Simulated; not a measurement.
# Zr: one candidate structure

Where does Zr go from the start given, dhcp type (P6_3/mmc, No. 194)?

Program: an electronic-structure code. Level of theory: DFT r2SCAN, scalar-relativistic, plane waves, PAW. These are calculated values, not measurements.

## (1) The starting structure

Symmetry: P6_3/mmc, No. 194, hexagonal system. The conventional cell has a = 3.302 Å, b = 3.302 Å, c = 10.650 Å, α = 90.00°, β = 90.00°, γ = 120.00°. Zr (site symmetry -3m) is surrounded by 12 Zr at 3.27 to 3.30 Å. Around Zr (site symmetry -6m2) lie 12 Zr at 3.27 to 3.30 Å.

As a file:

```
Zr
1.0
     3.30217    0.00000    0.00000
    -1.65108    2.85976    0.00000
     0.00000    0.00000   10.65014
Zr
4
Direct
  0.00000 0.00000 0.00000
  0.00000 0.00000 0.50000
  0.33333 0.66667 0.75000
  0.66667 0.33333 0.25000
```

## (2) Probe: one point at the start

Input file input.yaml:

```yaml
crystal:
  lattice:
    - [3.3021674131, 0.0, 0.0]
    - [-1.6510837065, 2.8597608673, 0.0]
    - [0.0, 0.0, 10.6501416655]
  atoms:
    - { symbol: Zr, position: [0.0, 0.0, 0.0] }
    - { symbol: Zr, position: [0.0, 0.0, 0.5] }
    - { symbol: Zr, position: [0.3333333333, 0.6666666667, 0.75] }
    - { symbol: Zr, position: [0.6666666667, 0.3333333333, 0.25] }
basis:
  ecutwfc: 500
kpoints:
  mp_grid: { grid: [6, 6, 2] }
hamiltonian:
  xc: r2scan
scf:
  occupations: { method: gaussian, width: 0.1 }
  lower_state_search: "off"
output:
  forces: true
  stress: true
  eigenvalues: true
```

The log of the run, shortened:

```text
[...]
SCF converged after 8 iterations
Free energy (F): -16779.801794 eV
[...]
E sigma→0 (E₀):  -16779.792386 eV
Entropy (-TS):   -0.018816 eV (-4.704 meV/atom)
Fermi energy:    12.727064 eV
[...]
--- Forces (eV/Å), atoms counted from 1 ---
  atom   1  Zr    -0.00000000    -0.00000000     0.00000000
  atom   2  Zr     0.00000000     0.00000000     0.00000000
  atom   3  Zr     0.00000000     0.00000000     0.00000000
  atom   4  Zr     0.00000000    -0.00000000     0.00000000
[...]
--- Stress (GPa, compression-positive) ---
       -5.407936       0.000000       0.000000
        0.000000      -5.407936       0.000000
        0.000000       0.000000      -5.637440
  P = ⅓ Tr σ = -5.4844 GPa (-54.844 kbar)
--- Band table (eV; the first three rows and the last of 14) ---
[...]
```

Run time: 4.8 s. Hardware: 1 thread of an x86-64 CPU, shared host; peak memory 0.71 GiB.

The probe gives pressure -5.5 GPa, largest force 0.00 eV/Å, gap on this mesh none (metal). Stress or forces are large, so a loose relaxation on a coarse mesh comes first.

## (3) Coarse relaxation

Edit input.yaml of step 2 so:

```diff
@@ -23 +23,6 @@
   eigenvalues: true
+relax:
+  adjacent_minimum: "off"
+  f_tol: 0.04
+  max_steps: 70
+  cell: { stress_tol: 0.4 }
```

The log of the run:

```text
Warning: RAYON_NUM_THREADS=1 ignored (pool sized by the plan → 1); use --threads N
Engine: dft, x86_64-unknown-linux-gnu
Pseudopotentials: kind: paw
Pseudopotential: Zr, paw, valence charge 12, recommended cutoff 500 eV (meta_gga), Zr.paw
Functional definition: r2SCAN
  parameter k0 = 0.174
  parameter k1 = 0.065
  parameter a1 = 4.9479
  exchange = r2scan_x(k0 = k0, k1 = k1, a1 = a1)
  correlation = r2scan_c
Crystal: 4 atoms, lattice volume = 100.574 Å³
Basis set: ecut = 500 eV, 2523 PW (Γ), exchange–correlation on 100×100×320 points (64 copies of the dense FFT grid, shifted against one another)
Bands: 29, of which v1, the nominal top of the filled ones, is band 24 counted from 1 (23 counted from 0)
Symmetry: 24 space group operations
Space group: P63/mmc (ITA 194), of the structure as read, at distance tolerance 4.7e-5 Å
k-points: 14 of 72
Non-local potential: Zr, projectors of the file, l = 0: 3, l = 1: 2, l = 2: 2, l = 3: 2
PAW form: soft (Blöchl's): semilocal exchange-correlation on the pseudo side does not see the compensation charge
PAW frozen core: Zr, regenerated for the run's functional (the file was generated under x = pbe(κ = 0.804, μ = 0.2195149727645171), c = pbe(β = 0.06672455060314922))
PAW one-centre angular grid: Zr, 590 points (default); XC on 160 Gauss nodes
Initial density: superposition of atomic densities (neutral atoms: chi_scale 0, normalization atom), corrected by the library's trained network
Initial wavefunctions: pseudopotential atomic-orbital guess
Functional: x = r2scan, c = r2scan; τ floored in thin density (d = 2e-4 eV/Å³)
SCF iter   1: F=-16779.785724 eV  HF=-16779.724946 eV  |F-HF|=6.08e-2  |Δ(HF+E_count)|=         —  Δρ=6.79e-3  dr2=4.13e-2  dr2_τ=1.58e-2  ethr=1.77e-3  ⟨swp⟩=4.1  Hψ=1642  notcnv=0
preconditioner: auto → Kerker (q_TF=auto, 2.412 Å⁻¹)  [metal: Δε(μ)=0.085 eV  Ē_g=2.563 eV  σ=0.100 eV  W_gap=0.45  n_scr=26 (ndim 8)  ℏωp=14.8 eV  f_vac=0.000  D(μ)=3.69/eV (n_scr^D=38)]
SCF iter   2: F=-16779.797560 eV  HF=-16779.801493 eV  |F-HF|=3.93e-3  |Δ(HF+E_count)|=   7.65e-2  Δρ=4.48e-3  dr2=1.76e-2  dr2_τ=8.13e-4  ethr=8.61e-5  ⟨swp⟩=2.0  Hψ=971  notcnv=0  defer=5
SCF iter   3: F=-16779.799952 eV  HF=-16779.801686 eV  |F-HF|=1.73e-3  |Δ(HF+E_count)|=   1.93e-4  Δρ=9.69e-4  dr2=2.56e-3  dr2_τ=3.30e-4  ethr=3.67e-5  ⟨swp⟩=2.1  Hψ=713  notcnv=0  defer=5
SCF iter   4: F=-16779.801626 eV  HF=-16779.801779 eV  |F-HF|=1.54e-4  |Δ(HF+E_count)|=   9.34e-5  Δρ=4.10e-4  dr2=2.93e-4  dr2_τ=3.45e-5  ethr=5.34e-6  ⟨swp⟩=1.9  Hψ=532  notcnv=0  defer=5
SCF iter   5: F=-16779.801777 eV  HF=-16779.801785 eV  |F-HF|=7.58e-6  |Δ(HF+E_count)|=   5.71e-6  Δρ=1.67e-4  dr2=3.91e-5  dr2_τ=4.55e-7  ethr=6.10e-7  ⟨swp⟩=1.7  Hψ=526  notcnv=0  defer=5
SCF iter   6: F=-16779.801792 eV  HF=-16779.801792 eV  |F-HF|=2.18e-7  |Δ(HF+E_count)|=   7.47e-6  Δρ=5.44e-5  dr2=4.12e-6  dr2_τ=8.69e-8  ethr=8.14e-8  ⟨swp⟩=1.7  Hψ=487  notcnv=0  defer=5
SCF iter   7: F=-16779.801794 eV  HF=-16779.801794 eV  |F-HF|=2.00e-8  |Δ(HF+E_count)|=   1.59e-6  Δρ=8.16e-6  dr2=1.17e-7  dr2_τ=3.41e-9  ethr=8.58e-9  ⟨swp⟩=2.0  Hψ=505  notcnv=0  defer=5
SCF iter   8: F=-16779.801794 eV  HF=-16779.801794 eV  |F-HF|=6.60e-9  |Δ(HF+E_count)|=   2.04e-8  Δρ=2.56e-6  dr2=1.37e-8  dr2_τ=4.61e-10  ethr=2.08e-10  ⟨swp⟩=5.5  Hψ=1387  notcnv=0
SCF 1 converged in 8 iterations: F = -16779.801794 eV  dr2 = 1.37e-8
relax step   1: F+E_penalty+E_count = -16779.80179387 eV  Δ(F+E_penalty+E_count) = +0.000e0 eV  max|allowed force component| = 6.014e-17 eV/Å  Δτ_max = 0.0000 Å  P = -5.484 GPa  Ω = 100.574 Å³  (8 SCF iters, dr2 threshold 1.00e-7 eV, accepted)
Crystal: 4 atoms, lattice volume = 87.394 Å³
Basis set: ecut = 500 eV, 2197 PW (Γ), exchange–correlation on 100×100×320 points (64 copies of the dense FFT grid, shifted against one another)
Initial density: handed on by an earlier stage of this run
Initial wavefunctions: those handed on with the density
iter 1 solved again at ethr=2.55e-5 eV; its pass at ethr=3.10e-3 eV (dr2=1.22e-2 eV) is discarded
SCF iter   1: F=-16779.701260 eV  HF=-16778.718716 eV  |F-HF|=9.83e-1  |Δ(HF+E_count)|=         —  Δρ=3.94e-3  dr2=1.23e-2  dr2_τ=6.24e-1  ethr=2.55e-5  ⟨swp⟩=2.0  Hψ=2597  notcnv=0
preconditioner: auto → Kerker (q_TF=auto, 2.469 Å⁻¹)  [metal: Δε(μ)=0.050 eV  Ē_g=2.829 eV  σ=0.100 eV  W_gap=0.27  n_scr=24 (ndim 8)  ℏωp=15.9 eV  f_vac=0.000  D(μ)=5.07/eV (n_scr^D=52)]
SCF iter   2: F=-16779.771634 eV  HF=-16779.768201 eV  |F-HF|=3.43e-3  |Δ(HF+E_count)|=    1.05e0  Δρ=1.91e-3  dr2=1.19e-3  dr2_τ=1.01e-3  ethr=2.55e-5  ⟨swp⟩=2.1  Hψ=869  notcnv=0
SCF iter   3: F=-16779.772004 eV  HF=-16779.771426 eV  |F-HF|=5.79e-4  |Δ(HF+E_count)|=   3.22e-3  Δρ=1.11e-3  dr2=4.36e-4  dr2_τ=4.44e-5  ethr=2.49e-6  ⟨swp⟩=2.1  Hψ=804  notcnv=0
SCF iter   4: F=-16779.772059 eV  HF=-16779.772071 eV  |F-HF|=1.24e-5  |Δ(HF+E_count)|=   6.46e-4  Δρ=1.51e-4  dr2=3.89e-5  dr2_τ=1.05e-5  ethr=9.08e-7  ⟨swp⟩=2.8  Hψ=799  notcnv=0
SCF iter   5: F=-16779.772086 eV  HF=-16779.772084 eV  |F-HF|=2.68e-6  |Δ(HF+E_count)|=   1.24e-5  Δρ=6.28e-5  dr2=2.34e-6  dr2_τ=4.25e-7  ethr=8.10e-8  ⟨swp⟩=2.0  Hψ=553  notcnv=0
SCF iter   6: F=-16779.772087 eV  HF=-16779.772087 eV  |F-HF|=5.24e-8  |Δ(HF+E_count)|=   3.08e-6  Δρ=1.39e-5  dr2=1.39e-7  dr2_τ=5.37e-8  ethr=8.33e-10  ⟨swp⟩=6.3  Hψ=1819  notcnv=0
SCF 2 converged in 6 iterations: F = -16779.772087 eV  dr2 = 1.39e-7
relax step   2: F+E_penalty+E_count = -16779.77208680 eV  Δ(F+E_penalty+E_count) = +2.971e-2 eV  max|allowed force component| = 7.170e-17 eV/Å  Δτ_max = 0.0000 Å  P = +7.613 GPa  Ω = 87.394 Å³  energy of the carried Pulay correction = +7.195e-3 eV  (6 SCF iters, dr2 threshold 4.00e-7 eV, rejected (line search))
Crystal: 4 atoms, lattice volume = 94.599 Å³
Basis set: ecut = 500 eV, 2361 PW (Γ), exchange–correlation on 100×100×320 points (64 copies of the dense FFT grid, shifted against one another)
iter 1 solved again at ethr=1.61e-5 eV; its pass at ethr=3.10e-3 eV (dr2=7.71e-3 eV) is discarded
SCF iter   1: F=-16779.897934 eV  HF=-16779.469323 eV  |F-HF|=4.29e-1  |Δ(HF+E_count)|=         —  Δρ=3.00e-3  dr2=8.05e-3  dr2_τ=2.16e-1  ethr=1.61e-5  ⟨swp⟩=2.0  Hψ=2325  notcnv=0
preconditioner: auto → Kerker (q_TF=auto, 2.437 Å⁻¹)  [metal: Δε(μ)=0.114 eV  Ē_g=2.654 eV  σ=0.100 eV  W_gap=0.50  n_scr=26 (ndim 8)  ℏωp=15.3 eV  f_vac=0.000  D(μ)=3.39/eV (n_scr^D=38)]
SCF iter   2: F=-16779.919401 eV  HF=-16779.918726 eV  |F-HF|=6.75e-4  |Δ(HF+E_count)|=   4.49e-1  Δρ=9.88e-4  dr2=4.15e-4  dr2_τ=3.43e-4  ethr=1.61e-5  ⟨swp⟩=2.0  Hψ=868  notcnv=0
preconditioner: auto → Resta (q_TF=auto, 2.437 Å⁻¹)  ε∞=33.8  [insulator: Δε(μ)=0.105 eV  Ē_g=2.665 eV  σ=0.100 eV  W_gap=0.52  n_scr=26 (ndim 8)  ℏωp=15.3 eV  f_vac=0.000  D(μ)=3.86/eV (n_scr^D=38)  ε∞_Penn≈33.8]
SCF iter   3: F=-16779.919449 eV  HF=-16779.919254 eV  |F-HF|=1.94e-4  |Δ(HF+E_count)|=   5.29e-4  Δρ=6.26e-4  dr2=1.87e-4  dr2_τ=1.65e-5  ethr=8.65e-7  ⟨swp⟩=2.1  Hψ=758  notcnv=0
SCF iter   4: F=-16779.919466 eV  HF=-16779.919486 eV  |F-HF|=1.94e-5  |Δ(HF+E_count)|=   2.31e-4  Δρ=1.37e-4  dr2=3.33e-5  dr2_τ=4.36e-6  ethr=3.89e-7  ⟨swp⟩=3.0  Hψ=838  notcnv=0
SCF iter   5: F=-16779.919489 eV  HF=-16779.919488 eV  |F-HF|=9.29e-7  |Δ(HF+E_count)|=   2.26e-6  Δρ=4.21e-5  dr2=1.07e-6  dr2_τ=1.29e-7  ethr=6.94e-8  ⟨swp⟩=1.9  Hψ=532  notcnv=0
SCF iter   6: F=-16779.919489 eV  HF=-16779.919489 eV  |F-HF|=3.09e-8  |Δ(HF+E_count)|=   1.37e-6  Δρ=7.74e-6  dr2=4.33e-8  dr2_τ=7.60e-9  ethr=2.23e-9  ⟨swp⟩=2.0  Hψ=740  notcnv=0
SCF iter   7: F=-16779.919489 eV  HF=-16779.919489 eV  |F-HF|=5.49e-10  |Δ(HF+E_count)|=   3.80e-8  Δρ=1.86e-6  dr2=2.75e-9  dr2_τ=2.47e-10  ethr=9.02e-11  ⟨swp⟩=2.8  Hψ=736  notcnv=0
SCF iter   8: F=-16779.919489 eV  HF=-16779.919489 eV  |F-HF|=3.64e-11  |Δ(HF+E_count)|=  8.73e-10  Δρ=4.38e-7  dr2=1.35e-10  dr2_τ=1.05e-11  ethr=5.33e-12  ⟨swp⟩=4.1  Hψ=1301  notcnv=0
SCF 3 converged in 8 iterations: F = -16779.919489 eV  dr2 = 1.35e-10
relax step   3: F+E_penalty+E_count = -16779.91948927 eV  Δ(F+E_penalty+E_count) = -1.177e-1 eV  max|allowed force component| = 6.939e-18 eV/Å  Δτ_max = 0.0000 Å  P = -0.447 GPa  Ω = 94.599 Å³  energy of the carried Pulay correction = +3.141e-3 eV  (8 SCF iters, accepted)
Crystal: 4 atoms, lattice volume = 94.103 Å³
Basis set: ecut = 500 eV, 2359 PW (Γ), exchange–correlation on 100×100×320 points (64 copies of the dense FFT grid, shifted against one another)
iter 1 solved again at ethr=9.55e-8 eV; its pass at ethr=3.10e-3 eV (dr2=4.59e-5 eV) is discarded
SCF iter   1: F=-16779.920313 eV  HF=-16779.918315 eV  |F-HF|=2.00e-3  |Δ(HF+E_count)|=         —  Δρ=1.81e-4  dr2=2.06e-5  dr2_τ=9.20e-4  ethr=9.55e-8  ⟨swp⟩=2.1  Hψ=2105  notcnv=0
preconditioner: auto → Kerker (q_TF=auto, 2.439 Å⁻¹)  [metal: Δε(μ)=0.095 eV  Ē_g=2.676 eV  σ=0.100 eV  W_gap=0.49  n_scr=26 (ndim 8)  ℏωp=15.3 eV  f_vac=0.000  D(μ)=3.95/eV (n_scr^D=38)]
SCF iter   2: F=-16779.920422 eV  HF=-16779.920418 eV  |F-HF|=3.87e-6  |Δ(HF+E_count)|=   2.10e-3  Δρ=6.90e-5  dr2=2.00e-6  dr2_τ=1.25e-6  ethr=4.29e-8  ⟨swp⟩=2.1  Hψ=750  notcnv=0
SCF iter   3: F=-16779.920423 eV  HF=-16779.920422 eV  |F-HF|=1.02e-6  |Δ(HF+E_count)|=   3.23e-6  Δρ=4.45e-5  dr2=8.60e-7  dr2_τ=7.57e-8  ethr=8.33e-10  ⟨swp⟩=5.9  Hψ=1631  notcnv=0
SCF iter   4: F=-16779.920423 eV  HF=-16779.920423 eV  |F-HF|=4.73e-8  |Δ(HF+E_count)|=   1.14e-6  Δρ=6.06e-6  dr2=8.28e-8  dr2_τ=1.44e-8  ethr=8.33e-10  ⟨swp⟩=5.1  Hψ=1723  notcnv=0
SCF 4 converged in 4 iterations: F = -16779.920423 eV  dr2 = 8.28e-8
relax step   4: F+E_penalty+E_count = -16779.92042265 eV  Δ(F+E_penalty+E_count) = -9.334e-4 eV  max|allowed force component| = 4.163e-17 eV/Å  Δτ_max = 0.0000 Å  P = +0.029 GPa  Ω = 94.103 Å³  energy of the carried Pulay correction = +3.410e-3 eV  (4 SCF iters, dr2 threshold 4.00e-7 eV, accepted)
Basis set: ecut = 500 eV, 2359 PW (Γ), exchange–correlation on 96×96×320 points (64 copies of the dense FFT grid, shifted against one another)
Initial wavefunctions: pseudopotential atomic-orbital guess (no wavefunctions were taken with the density)
iter 1 solved again at ethr=5.97e-8 eV; its pass at ethr=3.10e-3 eV (dr2=2.87e-5 eV) is discarded
SCF iter   1: F=-16779.917247 eV  HF=-16779.917236 eV  |F-HF|=1.11e-5  |Δ(HF+E_count)|=         —  Δρ=1.90e-4  dr2=3.44e-6  dr2_τ=3.92e-5  ethr=5.97e-8  ⟨swp⟩=3.1  Hψ=2903  notcnv=0
preconditioner: auto → Kerker (q_TF=auto, 2.439 Å⁻¹)  [metal: Δε(μ)=0.098 eV  Ē_g=2.676 eV  σ=0.100 eV  W_gap=0.50  n_scr=26 (ndim 8)  ℏωp=15.3 eV  f_vac=0.000  D(μ)=3.90/eV (n_scr^D=38)]
SCF iter   2: F=-16779.917247 eV  HF=-16779.917245 eV  |F-HF|=1.83e-6  |Δ(HF+E_count)|=   8.81e-6  Δρ=1.00e-4  dr2=9.52e-7  dr2_τ=1.65e-6  ethr=7.16e-9  ⟨swp⟩=3.0  Hψ=752  notcnv=0
SCF iter   3: F=-16779.917247 eV  HF=-16779.917247 eV  |F-HF|=1.71e-8  |Δ(HF+E_count)|=   1.89e-6  Δρ=6.44e-6  dr2=3.88e-8  dr2_τ=1.47e-8  ethr=1.98e-9  ⟨swp⟩=2.1  Hψ=737  notcnv=0
SCF iter   4: F=-16779.917247 eV  HF=-16779.917247 eV  |F-HF|=6.04e-10  |Δ(HF+E_count)|=   1.14e-8  Δρ=1.28e-6  dr2=2.37e-9  dr2_τ=8.37e-10  ethr=5.33e-12  ⟨swp⟩=3.0  Hψ=1583  notcnv=0
SCF 5 converged in 4 iterations: F = -16779.917247 eV  dr2 = 2.37e-9
relax step   5: F+E_penalty+E_count = -16779.91724662 eV  Δ(F+E_penalty+E_count) = +3.176e-3 eV  max|allowed force component| = 1.388e-17 eV/Å  Δτ_max = 0.0000 Å  P = +0.017 GPa  Ω = 94.103 Å³  stress off target by 5.06e-2 GPa  SCF on the basis re-selected at this cell (its energy is not comparable with the rows above)  (4 SCF iters)
basis re-selected at this cell: Δ(F+E_penalty+E_count) = +3.176e-3 eV, ΔP = -0.012 GPa vs the last step (what re-selecting the basis moved, of the pressure what is left beyond the Pulay correction that the steps carried, after the strain that the cell walked since its last selection, with what the two solves' SCF thresholds leave and, on support functions, any second-order correction that the steps lacked; it is no measure of the basis error at this ecutwfc). The dense FFT grid was sized anew with the basis: this SCF ran on 24×24×80 points, the steps before it on 25×25×80, so part of this shift can come from that change (see relax.cell in the input reference). This SCF's stress stands 5.06e-2 GPa from its target on what of the cell is left free (relax.cell.stress_tol is 4.00e-1 GPa) and its largest allowed force component is 1.39e-17 eV/Å (relax.f_tol is 4.00e-2 eV/Å): within both
SCF converged after 4 iterations
Free energy (F): -16779.917247 eV
Harris-Foulkes:  -16779.917247 eV  (|F-HF|=6.04e-10)
Internal energy: -16779.897720 eV  (E = F + TS)
E sigma→0 (E₀):  -16779.907484 eV
Entropy (-TS):   -0.019526 eV (-4.882 meV/atom)
Fermi energy:    13.770201 eV
--- Per-component energies (eV) ---
  E_band       = -433.860437
  E_kinetic    = 1326.151840
  E_local      = -2517.155610  (includes V_loc(G=0)·N_el)
  E_nonlocal   = 319.824698
  E_hartree    = 776.279566
  E_xc         = -620.223704
  E_vxc        = -840.743139  (∫ρ·V_xc dr)
  E_paw        = -11884.072357  (= ΣΔE_a)
  E_vpaw       = -324.167666  (= ΣTr[D̂ρ^β])
  E_aug_tail   = 0.000036  (compensation charges beyond the density's cutoff)
  E_vtau       = 49.670626  (kinetic-family band-sum trace: ∫τ·v_τ [+ j·A + Jᵃ·Aᵃ] dr)
  E_ewald      = -4180.043223
  E_core_change = -0.658967  (= ΣΔE_core)
  E_smearing   = -0.019526  (= −TS)
  E_closure    = -0.000000  (closes the sum)
  Σ components = -16779.917247   (vs F -16779.917247, Δ=0.00e0)
--- Forces (eV/Å), atoms counted from 1 ---
  atom   1  Zr     0.00000000    -0.00000000    -0.00000000
  atom   2  Zr     0.00000000     0.00000000     0.00000000
  atom   3  Zr     0.00000000    -0.00000000    -0.00000000
  atom   4  Zr     0.00000000     0.00000000     0.00000000
  max |Σ_I F_I| component: 1.85e-17 eV/Å
--- Stress (GPa, compression-positive) ---
        0.000442      -0.000000      -0.000000
       -0.000000       0.000442      -0.000000
       -0.000000      -0.000000       0.050604
  P = ⅓ Tr σ = 0.0172 GPa (0.172 kbar)
--- Band table (eV; the first three rows and the last of 14) ---
  k-point 0: bands = ["-36.6885", "-36.6295", "-36.5898", "-36.5295", "-14.4962", "-14.0184", "-14.0006", "-13.6419", "-13.6419", "-13.5977", "-13.5977", "-13.5428", "-13.5428", "-13.4976", "-13.4976", "-13.4889", "7.8880", "9.6377", "9.6562", "10.6984", "13.8031", "13.8628", "14.6654", "14.6654", "14.7598", "14.7598", "14.8061", "14.9465", "15.1743"]
  k-point 1: bands = ["-36.6673", "-36.6673", "-36.5514", "-36.5514", "-14.3568", "-14.3568", "-13.6453", "-13.6453", "-13.6246", "-13.6246", "-13.6246", "-13.6246", "-13.5154", "-13.5154", "-13.5154", "-13.5154", "8.4048", "8.4048", "10.5632", "10.5632", "14.1214", "14.1214", "14.5048", "14.5048", "14.8276", "14.8276", "14.8276", "14.8276", "15.0741"]
  k-point 2: bands = ["-36.6571", "-36.6067", "-36.5669", "-36.5155", "-14.4124", "-14.0542", "-14.0533", "-13.8176", "-13.7264", "-13.6985", "-13.6673", "-13.6631", "-13.6397", "-13.5849", "-13.5247", "-13.5216", "8.6620", "10.2712", "10.2890", "11.3777", "13.2112", "13.4568", "13.6266", "13.9080", "14.2531", "14.3825", "15.1909", "15.2255", "15.2804"]
  k-point 13: bands = ["-36.5260", "-36.5260", "-36.4860", "-36.4860", "-14.2436", "-14.2436", "-14.2244", "-14.2244", "-14.0479", "-14.0479", "-14.0463", "-14.0463", "-13.7450", "-13.7450", "-13.7276", "-13.7276", "12.0173", "12.0173", "12.4223", "12.4223", "12.5322", "12.5322", "12.6132", "12.6132", "13.9088", "13.9088", "13.9181", "13.9181", "15.9759"]
--- Relaxed structure (4 steps of the walk, 3 accepted, 1 SCFs on fresh bases) ---
  F+E_penalty+E_count = -16779.91724662 eV   max|allowed force component| = 1.388e-17 eV/Å   (the final SCF, on the basis selected at the relaxed cell)
  cell:  # Å, volume = 94.1033 Å³
    - [3.2313013426640387, -2.8248080754099373e-11, 0.0]
    - [-1.6156506713075558, 2.798389050043947, 0.0]
    - [0.0, 0.0, 10.406845819992135]
  atoms:
    - { symbol: Zr, position: [-1.8270525248118302e-35, -2.560544913554105e-35, 0.0] }
    - { symbol: Zr, position: [-1.9811168238672364e-35, -2.1396334209196607e-35, 0.5000000000000001] }
    - { symbol: Zr, position: [0.3333333333333333, 0.6666666666666667, 0.7500000000000001] }
    - { symbol: Zr, position: [0.6666666666666667, 0.3333333333333333, 0.25000000000000006] }
```

Run time: 22 s. Hardware: 1 thread of an x86-64 CPU, shared host; peak memory 0.72 GiB.

The steps of the relaxation:

```csv
step,energy from step 1 (eV/cell),largest force component (eV/Å),pressure (GPa),volume (Å³)
1,0.0000,0.0000,-5.48,100.57
2,0.0297,0.0000,7.61,87.39
3,-0.1177,0.0000,-0.45,94.60
4,-0.1186,0.0000,0.03,94.10
5,-0.1155,0.0000,0.02,94.10
```

Step 1 is the start. Step 5 repeats the geometry before it on a plane-wave basis chosen anew for that cell, so its energy need not be comparable with the rows above. The walk judges its steps with a correction for the finite basis (Pulay term) that this column leaves out, so accepted steps can climb here and lower ones be refused.

|  | before | after | change |
| --- | --- | --- | --- |
| a (Å) | 3.302 | 3.231 | -2.1 % |
| b (Å) | 3.302 | 3.231 | -2.1 % |
| c (Å) | 10.650 | 10.407 | -2.3 % |
| volume (Å³/atom) | 25.14 | 23.53 | -6.4 % |
| shortest distance (Å) | 3.275 | 3.201 | -2.2 % |
| space group (0.01 Å) | P6_3/mmc | P6_3/mmc | same |

The run keeps the 24 symmetry operations of the start, so it could not have lowered the symmetry.

(Part 1 of 2 ends here.)
